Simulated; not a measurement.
# I- + KF (KIF−): an exchange reaction of three atoms

A grid of calculations on I- + KF (the system I + FK), charge −1, to see where the energy is lowest and how it rises around there.

The runs use an electronic-structure code; RKS CAM-B3LYP-D4/def2-TZVPD.

**1. Reference: I− by itself, as typed**

The input, input.yaml:

```yaml
crystal:
  periodic: [false, false, false]
  atoms:
    - { symbol: I, position_ang: [0.0, 0.0, 0.0] }
total_charge: -1
basis:
  gaussian: { orbitals: def2-TZVPD }
hamiltonian:
  xc: { name: CAM-B3LYP }
```

On the command line:

```sh
dft run input.yaml --threads 1 --pin off --max-ram 2560MiB --backend cpu --events-out ev --progress --plain --runs-dir out
```

What it wrote:

```text
Warning: RAYON_NUM_THREADS=1 ignored (pool sized by the plan → 1); use --threads N
Engine: dft, aarch64-unknown-linux-gnu
Functional definition: CAM-B3LYP
  parameter alpha = 0.19
  parameter beta = 0.46
  parameter omega = 0.33/bohr
  parameter ac = 0.81
  exchange = (1 - alpha - beta)*b88_x + beta*b88_x_sr(omega) + alpha*exact_x + beta*exact_x_lr(omega)
  correlation = (1 - ac)*vwn5_c + ac*lyp_c
395 factors; their error is unknown
88 factors; integrals over basis functions are off by at most 3.7e-4 eV
mean field evaluation 1: about -8103.0643 eV, gradient 1.7e1 eV
mean field evaluation 2: about -8103.2677 eV, gradient 1.4e1 eV
mean field evaluation 4: about -8103.5745 eV, gradient 2.3e-2 eV
mean field evaluation 8: about -8103.7654 eV, gradient 3.2e-4 eV
mean field -8103.76536214 eV, -297.8078841293 hartree, gradient 2.3e-5 eV, S^2 0.000000; 0 other end points of the search recorded, 0 dependent functions left out
reference -8103.76543625 eV, -297.8078868527 hartree; 13, 13 occupied and 46, 46 virtual orbitals, 395 factors
Total energy: -8103.76543625 eV, -297.8078868527 hartree
```

It took 0.53 s on 1 thread of Arm Neoverse V2, shared host; peak memory 0.083 GiB.

**2. Reference run: KF, relaxed**

The input, input.yaml:

```yaml
crystal:
  periodic: [false, false, false]
  atoms:
    - { symbol: K, position_ang: [0.0, 0.0, 0.0] }
    - { symbol: F, position_ang: [2.63, 0.0, 0.0] }
basis:
  gaussian: { orbitals: def2-TZVPD }
hamiltonian:
  xc: { name: CAM-B3LYP }
  dispersion: d4
output:
  forces: true
relax:
  f_tol: 0.003
  max_steps: 120
```

On the command line:

```sh
dft run input.yaml --threads 1 --pin off --max-ram 2560MiB --backend cpu --events-out ev --progress --plain --runs-dir out
```

What it wrote, cut to the lines that bear on the results:

```text
Warning: RAYON_NUM_THREADS=1 ignored (pool sized by the plan → 1); use --threads N
[...]
[... 1 set-up line as earlier in the session ...]
[...]
565 factors; their error is unknown
198 factors; integrals over basis functions are off by at most 1.0e-5 eV
[...]
mean field -19043.86827146 eV, -699.8492505785 hartree, gradient 1.5e-5 eV, S^2 0.000000; 0 other end points of the search recorded, 0 dependent functions left out
[...]
reference -19043.86837450 eV, -699.8492543654 hartree; 14, 14 occupied and 62, 62 virtual orbitals, 565 factors
relax step   1: F+E_penalty+E_count = -19043.87984932 eV  Δ(F+E_penalty+E_count) = +0.000e0 eV  max|allowed force component| = 1.502e0 eV/Å  Δτ_max = 0.0000 Å  (31 SCF iters, accepted)
[...]
relax step   4: F+E_penalty+E_count = -19044.30285607 eV  Δ(F+E_penalty+E_count) = -1.546e-3 eV  max|allowed force component| = 4.325e-3 eV/Å  Δτ_max = 0.0093 Å  (34 SCF iters, accepted)
[...]
relax step   5: F+E_penalty+E_count = -19044.30285721 eV  Δ(F+E_penalty+E_count) = -1.141e-6 eV  max|allowed force component| = 9.159e-6 eV/Å  Δτ_max = 0.0003 Å  (24 SCF iters, accepted)
565 factors; their error is unknown
198 factors; integrals over basis functions are off by at most 8.1e-6 eV
[...]
mean field -19044.29144090 eV, -699.8648017689 hartree, gradient 1.1e-5 eV, S^2 0.000000; 1 other end points of the search recorded, 0 dependent functions left out
[...]
reference -19044.29154323 eV, -699.8648055294 hartree; 14, 14 occupied and 62, 62 virtual orbitals, 565 factors
Total energy: -19044.30295954 eV, -699.8652250708 hartree
Atom 0 at     0.211490     0.000000    -0.000000 Å, force    -0.000009    -0.000000     0.000000 eV/Å
Atom 1 at     2.418510    -0.000000     0.000000 Å, force     0.000009    -0.000000    -0.000000 eV/Å
Dipole moment:    -1.840568     0.000000     0.000000 e Å
```

It took 9.5 s on 1 thread of Arm Neoverse V2, shared host; peak memory 0.13 GiB.

Relaxation path:

| step | energy from step 1 (eV) | largest force component (eV/Å) |
| --- | --- | --- |
| 1 | 0.0000 | 1.5021 |
| 2 | -0.4188 | 0.2516 |
| 3 | -0.4215 | 0.1635 |
| 4 | -0.4230 | 0.0043 |
| 5 | -0.4230 | 0.0000 |

The bond:

| bond | before (Å) | after (Å) | change (Å) |
| --- | --- | --- | --- |
| K1–F2 | 2.630 | 2.207 | -0.423 |

**3. The grid**

The axes are (1) distance I1–K2: 11 values from 2.736 to 4.736 Å; (2) distance K2–F3: 11 values from 2.104 to 4.104 Å.

Nothing else is relaxed (the angle I1–K2–F3 is fixed at 160 degrees). Energies count from I with charge -1 far from the relaxed KF (each part in its own basis).

Below, 3 of the grid's runs; all are launched alike.

**4. Grid point distance I1–K2 = 2.836 Å, distance K2–F3 = 2.916 Å**

The input, input.yaml:

```yaml
crystal:
  periodic: [false, false, false]
  atoms:
    - { symbol: I, position_ang: [-2.836, 0.0, 0.0] }
    - { symbol: K, position_ang: [0.0, 0.0, 0.0] }
    - { symbol: F, position_ang: [2.740144, 0.997331, 0.0] }
total_charge: -1
basis:
  gaussian: { orbitals: def2-TZVPD }
hamiltonian:
  xc: { name: CAM-B3LYP }
  dispersion: d4
output:
  forces: true
```

On the command line:

```sh
dft run input.yaml --threads 1 --pin off --max-ram 2560MiB --backend cpu --events-out ev --progress --plain --runs-dir out
```

What it wrote, cut to the lines that bear on the results:

```text
Warning: RAYON_NUM_THREADS=1 ignored (pool sized by the plan → 1); use --threads N
[...]
[... 1 set-up line as earlier in the session ...]
[...]
1008 factors; their error is unknown
298 factors; integrals over basis functions are off by at most 3.4e-5 eV
[...]
mean field -27148.56609004 eV, -997.6914018500 hartree, gradient 5.5e-5 eV, S^2 0.000000; 0 other end points of the search recorded, 0 dependent functions left out
[...]
reference -27148.56621326 eV, -997.6914063780 hartree; 27, 27 occupied and 108, 108 virtual orbitals, 1008 factors
Total energy: -27148.59800010 eV, -997.6925745229 hartree
Atom 0 at    -2.836000     0.000000     0.000000 Å, force    -1.863533    -0.055105     0.000000 eV/Å
Atom 1 at     0.000000     0.000000     0.000000 Å, force     2.716798     0.422700    -0.000000 eV/Å
Atom 2 at     2.740144     0.997331     0.000000 Å, force    -0.853265    -0.367596     0.000000 eV/Å
Dipole moment:    -1.649148    -0.768612    -0.000000 e Å
```

Wall time 5.6 s (1 thread of Arm Neoverse V2, shared host); peak memory 0.3 GiB.

Energy on the map's scale: −0.53 eV.

**5. Point distance I1–K2 = 3.994 Å, distance K2–F3 = 4.104 Å**

The input, input.yaml:

```yaml
crystal:
  periodic: [false, false, false]
  atoms:
    - { symbol: I, position_ang: [-3.994, 0.0, 0.0] }
    - { symbol: K, position_ang: [0.0, 0.0, 0.0] }
    - { symbol: F, position_ang: [3.856499, 1.403651, 0.0] }
total_charge: -1
basis:
  gaussian: { orbitals: def2-TZVPD }
hamiltonian:
  xc: { name: CAM-B3LYP }
  dispersion: d4
output:
  forces: true
```

On the command line:

```sh
dft run input.yaml --threads 1 --pin off --max-ram 2560MiB --backend cpu --events-out ev --progress --plain --runs-dir out
```

What it wrote, cut to the lines that bear on the results:

```text
Warning: RAYON_NUM_THREADS=1 ignored (pool sized by the plan → 1); use --threads N
[...]
[... 1 set-up line as earlier in the session ...]
[...]
1008 factors; their error is unknown
300 factors; integrals over basis functions are off by at most 6.0e-5 eV
[...]
mean field -27147.56492181 eV, -997.6546095961 hartree, gradient 4.4e-5 eV, S^2 0.000000; 0 other end points of the search recorded, 0 dependent functions left out
[...]
reference -27147.56506255 eV, -997.6546147682 hartree; 27, 27 occupied and 108, 108 virtual orbitals, 1008 factors
Total energy: -27147.62578842 eV, -997.6568464027 hartree
Atom 0 at    -3.994000     0.000000     0.000000 Å, force     0.476269    -0.037049     0.000000 eV/Å
Atom 1 at     0.000000     0.000000     0.000000 Å, force     0.102930     0.286230    -0.000000 eV/Å
Atom 2 at     3.856499     1.403651     0.000000 Å, force    -0.579199    -0.249181     0.000000 eV/Å
Dipole moment:    -2.375829    -1.159367     0.000000 e Å
```

Run time: 5 s. Hardware: 1 thread of Arm Neoverse V2, shared host; peak memory 0.29 GiB.

Energy on the map's scale: 0.44 eV.

**6. Grid point distance I1–K2 = 3.344 Å, distance K2–F3 = 2.351 Å**

The input, input.yaml:

```yaml
crystal:
  periodic: [false, false, false]
  atoms:
    - { symbol: I, position_ang: [-3.344, 0.0, 0.0] }
    - { symbol: K, position_ang: [0.0, 0.0, 0.0] }
    - { symbol: F, position_ang: [2.209217, 0.804089, 0.0] }
total_charge: -1
basis:
  gaussian: { orbitals: def2-TZVPD }
hamiltonian:
  xc: { name: CAM-B3LYP }
  dispersion: d4
output:
  forces: true
```

On the command line:

```sh
dft run input.yaml --threads 1 --pin off --max-ram 2560MiB --backend cpu --events-out ev --progress --plain --runs-dir out
```

What it wrote, cut to the lines that bear on the results:

```text
Warning: RAYON_NUM_THREADS=1 ignored (pool sized by the plan → 1); use --threads N
[...]
[... 1 set-up line as earlier in the session ...]
[...]
1008 factors; their error is unknown
298 factors; integrals over basis functions are off by at most 3.7e-5 eV
[...]
mean field -27149.33684610 eV, -997.7197266129 hartree, gradient 1.6e-5 eV, S^2 0.000000; 0 other end points of the search recorded, 0 dependent functions left out
[...]
reference -27149.33696354 eV, -997.7197309287 hartree; 27, 27 occupied and 108, 108 virtual orbitals, 1008 factors
Total energy: -27149.36855063 eV, -997.7208917327 hartree
Atom 0 at    -3.344000     0.000000     0.000000 Å, force     0.022726    -0.044512     0.000000 eV/Å
Atom 1 at     0.000000     0.000000     0.000000 Å, force     0.132196     0.168275     0.000000 eV/Å
Atom 2 at     2.209217     0.804089     0.000000 Å, force    -0.154922    -0.123763     0.000000 eV/Å
Dipole moment:    -0.916430    -0.585070     0.000000 e Å
```

Wall time 5.7 s (1 thread of Arm Neoverse V2, shared host); peak memory 0.31 GiB.

That is −1.30 eV from the zero.

**7. Energy over the grid**

121 points were computed. Energies in eV, from I with charge -1 far from the relaxed KF (each part in its own basis):

```tsv
distance K2–F3 (Å) ↓, distance I1–K2 (Å) →	2.736	2.836	2.983	3.154	3.344	3.548	3.766	3.994	4.232	4.480	4.736
4.104	0.54	0.33	0.16	0.09	0.11	0.20	0.32	0.44	0.56	0.70	0.84
3.848	0.40	0.19	0.01	−0.06	−0.04	0.04	0.16	0.27	0.38	0.51	0.65
3.600	0.25	0.03	−0.15	−0.23	−0.22	−0.14	−0.03	0.09	0.19	0.31	0.44
3.362	0.08	−0.14	−0.33	−0.42	−0.41	−0.34	−0.23	−0.11	−0.01	0.09	0.21
3.134	−0.11	−0.33	−0.53	−0.62	−0.62	−0.55	−0.45	−0.33	−0.22	−0.12	−0.02
2.916	−0.30	−0.53	−0.73	−0.83	−0.84	−0.78	−0.69	−0.57	−0.46	−0.35	−0.25
2.712	−0.48	−0.72	−0.92	−1.03	−1.04	−1.00	−0.91	−0.81	−0.70	−0.59	−0.49
2.522	−0.62	−0.86	−1.08	−1.19	−1.21	−1.17	−1.10	−1.00	−0.90	−0.80	−0.70
2.351	−0.68	−0.93	−1.15	−1.27	−1.30	−1.27	−1.20	−1.11	−1.01	−0.92	−0.84
2.204	−0.62	−0.87	−1.09	−1.22	−1.26	−1.24	−1.18	−1.10	−1.01	−0.92	−0.84
2.104	−0.47	−0.72	−0.95	−1.09	−1.13	−1.12	−1.06	−0.98	−0.90	−0.82	−0.75
```

The largest force on an atom (eV/Å) at each point:

```
distance K2–F3 (Å) ↓, distance I1–K2 (Å) →  2.736  2.836  2.983  3.154  3.344  3.548  3.766  3.994  4.232  4.480  4.736
                                     4.104   3.04   2.15   1.26   0.65   0.57   0.59   0.61   0.63   0.66   0.68   0.69
                                     3.848   3.15   2.27   1.38   0.77   0.66   0.68   0.70   0.71   0.75   0.78   0.80
                                     3.600   3.27   2.39   1.50   0.89   0.76   0.78   0.79   0.78   0.81   0.88   0.91
                                     3.362   3.40   2.53   1.64   1.03   0.87   0.89   0.91   0.90   0.83   0.92   1.00
                                     3.134   3.53   2.66   1.78   1.17   0.97   1.00   1.03   1.05   1.03   0.97   1.00
                                     2.916   3.62   2.75   1.87   1.26   1.03   1.07   1.10   1.14   1.16   1.16   1.16
                                     2.712   3.61   2.74   1.86   1.26   0.99   1.03   1.07   1.11   1.14   1.17   1.19
                                     2.522   3.41   2.54   1.66   1.05   0.75   0.80   0.84   0.88   0.92   0.96   0.99
                                     2.351   2.91   2.03   1.14   0.53   0.21   0.26   0.37   0.40   0.39   0.43   0.47
                                     2.204   2.95   2.05   1.12   0.85   0.79   0.94   0.99   0.98   0.92   0.84   0.77
                                     2.104   2.99   2.09   2.01   1.95   1.89   1.99   2.04   2.02   1.96   1.88   1.80
```

**8. Summary of results**

| quantity | value |
| --- | --- |
| lowest point | distance I1–K2 = 3.344 Å, distance K2–F3 = 2.351 Å, −1.30 eV |
| highest computed point | distance I1–K2 = 4.736 Å, distance K2–F3 = 4.104 Å, 2.14 eV above the lowest |
| largest force on an atom (eV/Å) | 0.21 at distance I1–K2 = 3.344 Å, distance K2–F3 = 2.351 Å to 3.62 at distance I1–K2 = 2.736 Å, distance K2–F3 = 2.916 Å; 0.21 at the lowest point |
| time for the whole task | 11 min on 1 thread, shared host |

In words: The lowest computed point is at distance I1–K2 = 3.344 Å, distance K2–F3 = 2.351 Å, −1.30 eV from I with charge -1 far from the relaxed KF (each part in its own basis). The highest computed point, distance I1–K2 = 4.736 Å, distance K2–F3 = 4.104 Å, lies 2.14 eV above the lowest. Round the minimum the two coordinates are nearly uncoupled. 
